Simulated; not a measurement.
# 4 H2O + 1 CO2 in a periodic box: molecular dynamics

The plan is to see how the packed molecules move, order and perhaps react. The start is relaxed first. Runs: 300 steps of 0.5 fs under a Langevin thermostat at 1500 K; 400 steps of 0.5 fs at constant energy, with velocities drawn for 1500 K. The molecules were packed at random to 1.036 g/cm³.

Method: DFT PBE, plane waves, PAW, scalar-relativistic, no spin polarisation.

### 1 The starting structure

The cell holds 15 atoms (CH8O6): a = 5.708 Å, b = 5.708 Å, c = 5.708 Å, α = 90.00°, β = 90.00°, γ = 90.00°.

Structure file:

```xyz
15
Lattice="5.7083 0.0000 0.0000 0.0000 5.7083 0.0000 0.0000 0.0000 5.7083" Properties=species:S:1:pos:R:3 pbc="T T T"
O     5.7908    5.0914    3.6495
H     5.7894    4.8664    2.7074
H     4.9282    4.7842    3.9651
O     0.6022    1.4783    2.5264
H    -0.1153    2.1285    2.5064
H     0.9871    1.5268    1.6389
O     1.4529    3.7508    0.5489
H     0.6409    3.8276    1.0714
H     2.1045    3.4072    1.1778
O     4.8981    1.7611    0.4023
H     4.5029    2.2124   -0.3581
H     4.9330    0.8319    0.1312
C     2.8003    0.8430    3.5953
O     3.1307   -0.0073    2.8489
O     2.4700    1.6933    4.3416
```

### 2 Relaxing the start

input.yaml

```yaml
accuracy: low
crystal:
  lattice:
    - [5.708267, 0.0, 0.0]
    - [0.0, 5.708267, 0.0]
    - [0.0, 0.0, 5.708267]
  atoms:
    - { symbol: O, position: [1.0144649, 0.8919296, 0.6393398] }
    - { symbol: H, position: [1.014212, 0.852518, 0.474303] }
    - { symbol: H, position: [0.8633391, 0.8381224, 0.6946234] }
    - { symbol: O, position: [0.105497, 0.2589738, 0.4425795] }
    - { symbol: H, position: [-0.0202075, 0.3728886, 0.4390753] }
    - { symbol: H, position: [0.1729332, 0.2674648, 0.2871101] }
    - { symbol: O, position: [0.2545246, 0.6570835, 0.096162] }
    - { symbol: H, position: [0.1122836, 0.6705388, 0.1876876] }
    - { symbol: H, position: [0.3686807, 0.5968899, 0.2063237] }
    - { symbol: O, position: [0.8580719, 0.3085236, 0.070478] }
    - { symbol: H, position: [0.7888301, 0.3875737, -0.0627404] }
    - { symbol: H, position: [0.8641925, 0.1457427, 0.0229872] }
    - { symbol: C, position: [0.4905694, 0.147676, 0.6298326] }
    - { symbol: O, position: [0.5484416, -0.0012857, 0.4990799] }
    - { symbol: O, position: [0.4326972, 0.2966378, 0.7605854] }
basis:
  ecutwfc: 420.0
kpoints:
  mp_grid: { grid: [1, 1, 1] }
hamiltonian:
  xc: pbe
scf:
  occupations: { method: fermi_dirac, width: 0.05 }
  lower_state_search: "off"
relax:
  f_tol: 0.3
  max_steps: 15
  adjacent_minimum: "off"
```

Run with:

```bash
$ dft run input.yaml --threads 1 --pin off --max-ram 3072MiB --backend cpu --events-out ev --progress --plain --runs-dir out
```

What it wrote, cut to the lines that bear on the results:

```text
Warning: RAYON_NUM_THREADS=1 ignored (pool sized by the plan → 1); use --threads N
[...]
Pseudopotentials: kind: paw
Pseudopotential: O, paw, valence charge 6, recommended cutoff 420 eV (normal), O.paw
Pseudopotential: H, paw, valence charge 1, recommended cutoff 420 eV (normal), H.paw
Pseudopotential: C, paw, valence charge 4, recommended cutoff 420 eV (normal), C.paw
Functional definition: PBE
[...]
Crystal: 15 atoms, lattice volume = 186.000 Å³
Basis set: ecut = 420 eV, 3695 PW (Γ), exchange–correlation on 80×80×80 points (8 copies of the dense FFT grid, shifted against one another)
Bands: 39, of which v1, the nominal top of the filled ones, is band 24 counted from 1 (23 counted from 0)
Symmetry: 1 space group operations
Space group: P1 (ITA 1), of the structure as read, at distance tolerance 5.7e-5 Å
k-points: 1
[...]
SCF iter   1: F=—  HF=-3780.959579 eV  |F-HF|=—  |Δ(HF+E_count)|=         —  Δρ=4.39e-3  dr2=4.30e-2  ethr=1.77e-3  ⟨swp⟩=6.0  Hψ=187  notcnv=0  defer=3
[...]
relax step   1: F+E_penalty+E_count = -3780.94408677 eV  Δ(F+E_penalty+E_count) = +0.000e0 eV  max|allowed force component| = 1.058e0 eV/Å  Δτ_max = 0.0000 Å  (6 SCF iters, dr2 threshold 1.00e-4 eV, accepted)
[...]
relax step   3: F+E_penalty+E_count = -3781.59772612 eV  Δ(F+E_penalty+E_count) = -2.094e-1 eV  max|allowed force component| = 2.508e0 eV/Å  Δτ_max = 0.1973 Å  (7 SCF iters, dr2 threshold 1.00e-4 eV, accepted)
[...]
relax step   4: F+E_penalty+E_count = -3781.84471167 eV  Δ(F+E_penalty+E_count) = -2.470e-1 eV  max|allowed force component| = 1.608e0 eV/Å  Δτ_max = 0.1949 Å  (7 SCF iters, dr2 threshold 1.00e-4 eV, accepted)
[...]
```

### 3 The log goes on: start relaxed

Output, continued:

```text
relax step   5: F+E_penalty+E_count = -3782.04665902 eV  Δ(F+E_penalty+E_count) = -2.019e-1 eV  max|allowed force component| = 1.440e0 eV/Å  Δτ_max = 0.1955 Å  (7 SCF iters, dr2 threshold 1.00e-4 eV, accepted)
preconditioner: auto → Resta (q_TF=auto, 2.177 Å⁻¹)  ε∞=2.2  [insulator: Δε(μ)=4.154 eV  Ē_g=16.968 eV  σ=0.050 eV  W_gap=1.00  n_scr=26 (ndim 8)  ℏωp=18.9 eV  f_vac=0.298  D(μ)=0.00/eV (n_scr^D=0)  ε∞_Penn≈2.2]
relax step   6: F+E_penalty+E_count = -3782.21669009 eV  Δ(F+E_penalty+E_count) = -1.700e-1 eV  max|allowed force component| = 9.984e-1 eV/Å  Δτ_max = 0.2000 Å  (7 SCF iters, dr2 threshold 1.00e-4 eV, accepted)
preconditioner: auto → Resta (q_TF=auto, 2.177 Å⁻¹)  ε∞=2.2  [insulator: Δε(μ)=4.266 eV  Ē_g=17.027 eV  σ=0.050 eV  W_gap=1.00  n_scr=26 (ndim 8)  ℏωp=18.9 eV  f_vac=0.297  D(μ)=0.00/eV (n_scr^D=0)  ε∞_Penn≈2.2]
relax step   7: F+E_penalty+E_count = -3782.37899363 eV  Δ(F+E_penalty+E_count) = -1.623e-1 eV  max|allowed force component| = 4.921e-1 eV/Å  Δτ_max = 0.2000 Å  (7 SCF iters, dr2 threshold 1.00e-4 eV, accepted)
preconditioner: auto → Resta (q_TF=auto, 2.177 Å⁻¹)  ε∞=2.3  [insulator: Δε(μ)=4.250 eV  Ē_g=16.358 eV  σ=0.050 eV  W_gap=1.00  n_scr=26 (ndim 8)  ℏωp=18.5 eV  f_vac=0.294  D(μ)=0.00/eV (n_scr^D=0)  ε∞_Penn≈2.3]
relax step   8: F+E_penalty+E_count = -3782.47683296 eV  Δ(F+E_penalty+E_count) = -9.784e-2 eV  max|allowed force component| = 7.986e-1 eV/Å  Δτ_max = 0.1969 Å  (9 SCF iters, accepted)
preconditioner: auto → Resta (q_TF=auto, 2.177 Å⁻¹)  ε∞=2.2  [insulator: Δε(μ)=4.352 eV  Ē_g=17.044 eV  σ=0.050 eV  W_gap=1.00  n_scr=26 (ndim 8)  ℏωp=18.9 eV  f_vac=0.296  D(μ)=0.00/eV (n_scr^D=0)  ε∞_Penn≈2.2]
relax step   9: F+E_penalty+E_count = -3782.56745753 eV  Δ(F+E_penalty+E_count) = -9.062e-2 eV  max|allowed force component| = 6.235e-1 eV/Å  Δτ_max = 0.2000 Å  (7 SCF iters, dr2 threshold 1.00e-4 eV, accepted)
preconditioner: auto → Resta (q_TF=auto, 2.177 Å⁻¹)  ε∞=2.2  [insulator: Δε(μ)=4.440 eV  Ē_g=17.054 eV  σ=0.050 eV  W_gap=1.00  n_scr=26 (ndim 8)  ℏωp=18.9 eV  f_vac=0.302  D(μ)=0.00/eV (n_scr^D=0)  ε∞_Penn≈2.2]
relax step  10: F+E_penalty+E_count = -3782.65670745 eV  Δ(F+E_penalty+E_count) = -8.925e-2 eV  max|allowed force component| = 9.817e-1 eV/Å  Δτ_max = 0.1988 Å  (7 SCF iters, dr2 threshold 1.00e-4 eV, accepted)
preconditioner: auto → Resta (q_TF=auto, 2.177 Å⁻¹)  ε∞=2.2  [insulator: Δε(μ)=4.531 eV  Ē_g=17.193 eV  σ=0.050 eV  W_gap=1.00  n_scr=26 (ndim 8)  ℏωp=18.9 eV  f_vac=0.309  D(μ)=0.00/eV (n_scr^D=0)  ε∞_Penn≈2.2]
relax step  11: F+E_penalty+E_count = -3782.74174335 eV  Δ(F+E_penalty+E_count) = -8.504e-2 eV  max|allowed force component| = 5.402e-1 eV/Å  Δτ_max = 0.2000 Å  (7 SCF iters, dr2 threshold 1.00e-4 eV, accepted)
preconditioner: auto → Resta (q_TF=auto, 2.177 Å⁻¹)  ε∞=2.2  [insulator: Δε(μ)=4.470 eV  Ē_g=17.144 eV  σ=0.050 eV  W_gap=1.00  n_scr=26 (ndim 8)  ℏωp=18.9 eV  f_vac=0.309  D(μ)=0.00/eV (n_scr^D=0)  ε∞_Penn≈2.2]
relax step  12: F+E_penalty+E_count = -3782.77326089 eV  Δ(F+E_penalty+E_count) = -3.152e-2 eV  max|allowed force component| = 7.087e-1 eV/Å  Δτ_max = 0.1963 Å  (9 SCF iters, accepted)
preconditioner: auto → Resta (q_TF=auto, 2.177 Å⁻¹)  ε∞=2.2  [insulator: Δε(μ)=4.656 eV  Ē_g=17.236 eV  σ=0.050 eV  W_gap=1.00  n_scr=26 (ndim 8)  ℏωp=18.9 eV  f_vac=0.311  D(μ)=0.00/eV (n_scr^D=0)  ε∞_Penn≈2.2]
relax step  13: F+E_penalty+E_count = -3782.82344004 eV  Δ(F+E_penalty+E_count) = -5.018e-2 eV  max|allowed force component| = 1.162e-1 eV/Å  Δτ_max = 0.2000 Å  (6 SCF iters, dr2 threshold 1.00e-4 eV, accepted)
preconditioner: auto → Resta (q_TF=auto, 2.177 Å⁻¹)  ε∞=2.2  [insulator: Δε(μ)=4.634 eV  Ē_g=17.202 eV  σ=0.050 eV  W_gap=1.00  n_scr=26 (ndim 8)  ℏωp=18.9 eV  f_vac=0.307  D(μ)=0.00/eV (n_scr^D=0)  ε∞_Penn≈2.2]
[...]
SCF iter   4: F=-3782.823442 eV  HF=-3782.823442 eV  |F-HF|=1.47e-8  |Δ(HF+E_count)|=   4.49e-7  Δρ=6.23e-6  dr2=4.34e-8  ethr=2.08e-10  ⟨swp⟩=5.0  Hψ=143  notcnv=0
SCF 14 converged in 4 iterations: F = -3782.823442 eV  dr2 = 4.34e-8
relax step  14: F+E_penalty+E_count = -3782.82344184 eV  Δ(F+E_penalty+E_count) = -1.801e-6 eV  max|allowed force component| = 1.160e-1 eV/Å  Δτ_max = 0.0000 Å  (4 SCF iters, accepted)
SCF converged after 4 iterations
Free energy (F): -3782.823442 eV
Harris-Foulkes:  -3782.823442 eV  (|F-HF|=1.47e-8)
Internal energy: -3782.823442 eV  (E = F + TS)
E sigma→0 (E₀):  -3782.823442 eV
Fermi energy:    -0.363081 eV
--- Per-component energies (eV) ---
  E_band       = -492.095354
  E_kinetic    = 1246.097868
  E_local      = -4034.889303  (includes V_loc(G=0)·N_el)
  E_nonlocal   = 331.830784
  E_hartree    = 1450.562448
  E_xc         = -554.704572
  E_vxc        = -706.070117  (∫ρ·V_xc dr)
  E_paw        = -1055.231232  (= ΣΔE_a)
  E_vpaw       = -230.194862  (= ΣTr[D̂ρ^β])
  E_aug_tail   = 0.005046  (compensation charges beyond the density's cutoff)
  E_ewald      = -1166.494480
  E_smearing   = -0.000000  (= −TS)
  E_closure    = -0.000000  (closes the sum)
  Σ components = -3782.823442   (vs F -3782.823442, Δ=0.00e0)
--- Forces (eV/Å), atoms counted from 1 ---
  atom   1  O     -0.01060282     0.03837205    -0.05190294
  atom   2  H     -0.01330823    -0.06315076     0.04826757
  atom   3  H      0.04963808    -0.03134931     0.01402929
  atom   4  O     -0.03330947    -0.02170846    -0.02023431
  atom   5  H     -0.00284642     0.00740611    -0.03499397
  atom   6  H      0.02203967     0.00974876     0.07551865
  atom   7  O     -0.01629053    -0.02037661     0.06763312
  atom   8  H     -0.01951629     0.05097304     0.02373790
  atom   9  H     -0.01785166     0.02806510    -0.07855313
  atom  10  O     -0.03317751    -0.01414663    -0.07211103
  atom  11  H      0.09191561    -0.03052405     0.00505144
  atom  12  H     -0.01376978     0.06995864     0.05280246
  atom  13  C     -0.01650240     0.00218908     0.03044259
  atom  14  O      0.01657947    -0.11016421    -0.11597935
  atom  15  O     -0.00308082     0.08470042     0.05625007
  max |Σ_I F_I| component: 8.31e-5 eV/Å
--- Relaxed structure (14 steps of the walk, 14 accepted, 0 SCFs on fresh bases) ---
  F+E_penalty+E_count = -3782.82344184 eV   max|allowed force component| = 1.160e-1 eV/Å
  atoms:
    - { symbol: O, position: [0.9303924524294319, 0.6965117589289672, 0.6309301745412055] }
    - { symbol: H, position: [1.01033591015873, 0.8456056846591492, 0.6057497009629552] }
    - { symbol: H, position: [0.7755208229558096, 0.7233469711195332, 0.5653802502634012] }
    - { symbol: O, position: [0.09884843098412555, 0.23676514899152273, 0.49485324464980823] }
    - { symbol: H, position: [0.06415150673836564, 0.39599105775886123, 0.5496392410499517] }
    - { symbol: H, position: [0.042356812508048645, 0.24362871595706176, 0.3328389052039987] }
    - { symbol: O, position: [0.25276201219556765, 0.8036685273875819, 0.022412681484535357] }
    - { symbol: H, position: [0.15605019554432276, 0.6622588898434518, 0.010276095722542051] }
    - { symbol: H, position: [0.3004120089988973, 0.8084850338077334, 0.18557014934230856] }
    - { symbol: O, position: [0.9535765715235697, 0.3671138865884996, 0.04875375221574675] }
    - { symbol: H, position: [0.79789321487338, 0.40716255640550036, -0.0075536489941496095] }
    - { symbol: H, position: [1.0073734528230245, 0.2477099015887051, -0.06092764034285871] }
    - { symbol: C, position: [0.4889139262139322, 0.08503529972521813, 0.6695101384656243] }
    - { symbol: O, position: [0.4904219547083195, -0.06740533673901583, 0.5324713422789844] }
    - { symbol: O, position: [0.4995210273444751, 0.23539940397723075, 0.8075227131559466] }
```

It took 5.3 s on 1 thread of AMD EPYC 9R45 (Zen 5), shared host; peak memory 0.37 GiB.

The steps of the relaxation:

| step | energy from step 1 (eV/cell) | largest force component (eV/Å) |
| --- | --- | --- |
| 1 | 0.0000 | 1.0585 |
| 2 | -0.4443 | 1.5226 |
| 3 | -0.6536 | 2.5082 |
| 4 | -0.9006 | 1.6081 |
| 5 | -1.1026 | 1.4403 |
| 6 | -1.2726 | 0.9984 |
| 7 | -1.4349 | 0.4921 |
| 8 | -1.5327 | 0.7986 |
| 9 | -1.6234 | 0.6235 |
| 10 | -1.7126 | 0.9817 |
| 11 | -1.7977 | 0.5402 |
| 12 | -1.8292 | 0.7087 |
| 13 | -1.8794 | 0.1162 |
| 14 | -1.8794 | 0.1160 |

Step 1 is the start. Step 14 solves the same geometry again.

Largest move: H9, 1.27 Å.

### 4 Run 1

300 steps of 0.5 fs under a Langevin thermostat at 1500 K, from the relaxed start. H is given a mass of 2.014 u.

input.yaml

```yaml
accuracy: low
crystal:
  lattice:
    - [5.708267, 0.0, 0.0]
    - [0.0, 5.708267, 0.0]
    - [0.0, 0.0, 5.708267]
  atoms:
    - { symbol: O, position: [0.93039245, 0.69651176, 0.63093017] }
    - { symbol: H, position: [1.01033591, 0.84560568, 0.6057497] }
    - { symbol: H, position: [0.77552082, 0.72334697, 0.56538025] }
    - { symbol: O, position: [0.09884843, 0.23676515, 0.49485324] }
    - { symbol: H, position: [0.06415151, 0.39599106, 0.54963924] }
    - { symbol: H, position: [0.04235681, 0.24362872, 0.33283891] }
    - { symbol: O, position: [0.25276201, 0.80366853, 0.02241268] }
    - { symbol: H, position: [0.1560502, 0.66225889, 0.0102761] }
    - { symbol: H, position: [0.30041201, 0.80848503, 0.18557015] }
    - { symbol: O, position: [0.95357657, 0.36711389, 0.04875375] }
    - { symbol: H, position: [0.79789321, 0.40716256, -0.00755365] }
    - { symbol: H, position: [1.00737345, 0.2477099, -0.06092764] }
    - { symbol: C, position: [0.48891393, 0.0850353, 0.66951014] }
    - { symbol: O, position: [0.49042195, -0.06740534, 0.53247134] }
    - { symbol: O, position: [0.49952103, 0.2353994, 0.80752271] }
basis:
  ecutwfc: 420.0
kpoints:
  mp_grid: { grid: [1, 1, 1] }
hamiltonian:
  xc: pbe
scf:
  occupations: { method: fermi_dirac, width: 0.05 }
  lower_state_search: "off"
md:
  timestep: 0.5
  n_steps: 300
  ensemble: nvt_langevin
  temperature: 1500.0
  initial_velocities: maxwell_boltzmann
  seed: 384237
  friction: 0.02
  masses: [{ species: H, mass: 2.014 }]
```

Run with:

```bash
$ dft run input.yaml --threads 1 --pin off --max-ram 3072MiB --backend cpu --events-out ev --progress --plain --runs-dir out
```

What it wrote, cut to the lines that bear on the results:

```text
Warning: md: disabling space-group detection — thermal motion breaks the input geometry's symmetry, so no spatial operation reduces the k-mesh or symmetrises the density; time reversal is kept, so that k and −k are solved as one point where they differ and the mesh holds both, and exact [...]
Warning: RAYON_NUM_THREADS=1 ignored (pool sized by the plan → 1); use --threads N
[...]
Pseudopotentials: kind: paw
Pseudopotential: O, paw, valence charge 6, recommended cutoff 420 eV (normal), O.paw
Pseudopotential: H, paw, valence charge 1, recommended cutoff 420 eV (normal), H.paw
[...]
md step     3: t =     1.50 fs  T =  1196.6 K  F+E_penalty+E_count = -3782.56359389 eV  E_kin = 2.320078 eV  (8 SCF iters)
[...]
md step     6: t =     3.00 fs  T =  1113.5 K  F+E_penalty+E_count = -3782.25510833 eV  E_kin = 2.159036 eV  (6 SCF iters)
[...]
md step     9: t =     4.50 fs  T =  1121.6 K  F+E_penalty+E_count = -3782.24647596 eV  E_kin = 2.174623 eV  (7 SCF iters)
[...]
md step    11: t =     5.50 fs  T =  1077.7 K  F+E_penalty+E_count = -3782.30904679 eV  E_kin = 2.089463 eV  (7 SCF iters)
md step    12: t =     6.00 fs  T =  1075.0 K  F+E_penalty+E_count = -3782.34024470 eV  E_kin = 2.084364 eV  (7 SCF iters)
```

[end of part 1 of 3]
